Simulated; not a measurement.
Runs of the program on CsLiCr2Te2S3. Symmetry: R32, No. 155, trigonal system. The conventional cell has a = 6.639 Å, b = 6.639 Å, c = 20.639 Å, α = 90.00°, β = 90.00°, γ = 120.00°. Cs (site symmetry 32) is surrounded by 6 Te at 3.84 Å and 6 S at 4.04 Å and 2 Cr at 4.16 Å. Li (site symmetry 32) has 3 S at 2.41 Å as nearest neighbours. Around Cr (site symmetry 3) lie 3 S at 2.24 Å and 1 Te at 2.45 Å. Te (site symmetry 3) has 1 Cr at 2.45 Å as nearest neighbours. Around S (site symmetry 2) lie 2 Cr at 2.24 Å and 1 Li at 2.41 Å. The cell was built by a generator and needn't be a form met in nature.

| task | level | potentials or basis | spin | U | cell | k mesh | cutoff (eV) | hubbard projectors | double counting | points for each segment of the path | target pressure (GPa) | gap on the mesh (eV) | pressure (GPa) | moment (μB) | relaxed volume (Å³/atom) | largest force (eV/Å) |
| --- | --- | --- | --- | --- | --- | --- | --- | --- | --- | --- | --- | --- | --- | --- | --- | --- |
| relaxation of cell and atoms | LDA | built-in PAW | collinear, ferromagnetic start | - | relaxed | 4 × 4 × 4 | 420 | - | - | - | - | none | 0.0 | 3.99 | 24.93 | - |
| projected density of states | PBE+U | built-in PAW | collinear, ferromagnetic start | Cr d U = 8 eV | as given | 5 × 5 × 5 | 420 | ortho-atomic (the default) | fll (the default) | - | - | none | 6.3 | 4.66 | - | 2.41 |
| relaxation of cell and atoms | revPBE | built-in PAW | collinear, ferromagnetic start | - | relaxed | 4 × 4 × 4 | 420 | - | - | - | - | none | 0.0 | 4.00 | 32.91 | - |
| band structure | PBE | built-in PAW | non-collinear, ferromagnetic start, SOC | - | as given | 4 × 4 × 4 | 420 | - | - | 10 | - | none | 0.1 | 4.07 | - | 0.05 |
| relaxation of cell and atoms | PBE+D3(BJ)-ATM | built-in PAW | collinear, ferromagnetic start | - | relaxed | 4 × 4 × 4 | 420 | - | - | - | - | none | 0.0 | 4.00 | 26.39 | 0.01 |
| single point | PBE | JTH PAW | collinear, ferromagnetic start | - | as given | 5 × 5 × 5 | 1230 | - | - | - | - | none | 0.1 | 4.00 | - | 0.08 |
| relaxation of cell and atoms | PBE | built-in PAW | collinear, ferromagnetic start | - | relaxed to 20 GPa | 4 × 4 × 4 | 420 | - | - | - | 20 | none | 20.0 | 3.92 | - | - |
| projected density of states | PBE+U | built-in PAW | collinear, ferromagnetic start | Cr d U = 4 eV | as given | 5 × 5 × 5 | 420 | ortho-atomic (the default) | fll (the default) | - | - | none | (b) | 4.23 | - | 1.38 |
| band structure | revPBE | built-in PAW | collinear, ferromagnetic start | - | as given | 5 × 5 × 5 | 420 | - | - | 10 | - | none | 1.3 | 4.00 | - | 0.10 |
| projected density of states | PBE+U | built-in PAW | collinear, ferromagnetic start | Cr d U = 2 eV | as given | 5 × 5 × 5 | 420 | ortho-atomic (the default) | fll (the default) | - | - | none | 1.6 | 4.05 | - | 0.64 |
| relaxation of cell and atoms | PBE+D4 | built-in PAW | collinear, ferromagnetic start | - | relaxed | 4 × 4 × 4 | 420 | - | - | - | - | none | 0.0 | 4.00 | 26.47 | - |
| projected density of states | PBE+U | built-in PAW | collinear, ferromagnetic start | Cr d U = 6 eV | as given | 5 × 5 × 5 | 420 | ortho-atomic (the default) | fll (the default) | - | - | none | 5.0 | 4.46 | - | (a) |

Alike in all rows: smearing fermi-dirac 0.05 eV.

Problem. Estimate the missing entries.

Solution. (a) 1.98; (b) 3.4.

Caveats: the plane-wave basis is chosen anew once the cell has moved, so the energies of steps on either side of that aren't comparable (some runs); the magnetic or orbital state may not be the lowest (some runs); the PAW data sets come from PBE, with cores solved anew for the run's functional, which leaves a small shift of forces and pressure (some runs); forces of over 1 eV/Å show positions far from the minimum, so gaps and moduli don't describe the material at rest (some runs); pairwise dispersion overbinds metals, which lowers pressure and volume (some runs); the thresholds are loose for stress (some runs); the volume moved by over 15 % (some runs).

A k mesh can miss the band edges, and rows without SOC leave out spin-orbit coupling on Cs, Te.

A gap of «none» marks a metal or a gap under the smearing width.

The runs don't all hold the same shells in valence.

Time and hardware: 12 timed runs behind this (inputs of 9 atoms) needed 27 s to 2.2 min of wall time each (median 71 s), on 8 threads of various AMD EPYC, Arm Neoverse and Intel Xeon processors. Among them: PBE single point, 27 s; revPBE band structure, 28 s; PBE+D4 cell relaxation, 40 s; PBE cell relaxation, 87 s; LDA cell relaxation, 2 min; PBE band structure with spin-orbit coupling, 2.2 min. Launch command: `dft run input.yaml --threads 8 --pin off --max-ram 20480MiB --backend cpu --events-out ev --progress --plain --runs-dir out`. This isn't a like-for-like benchmark. The hosts were shared, so the times are rough. The program was a development build.
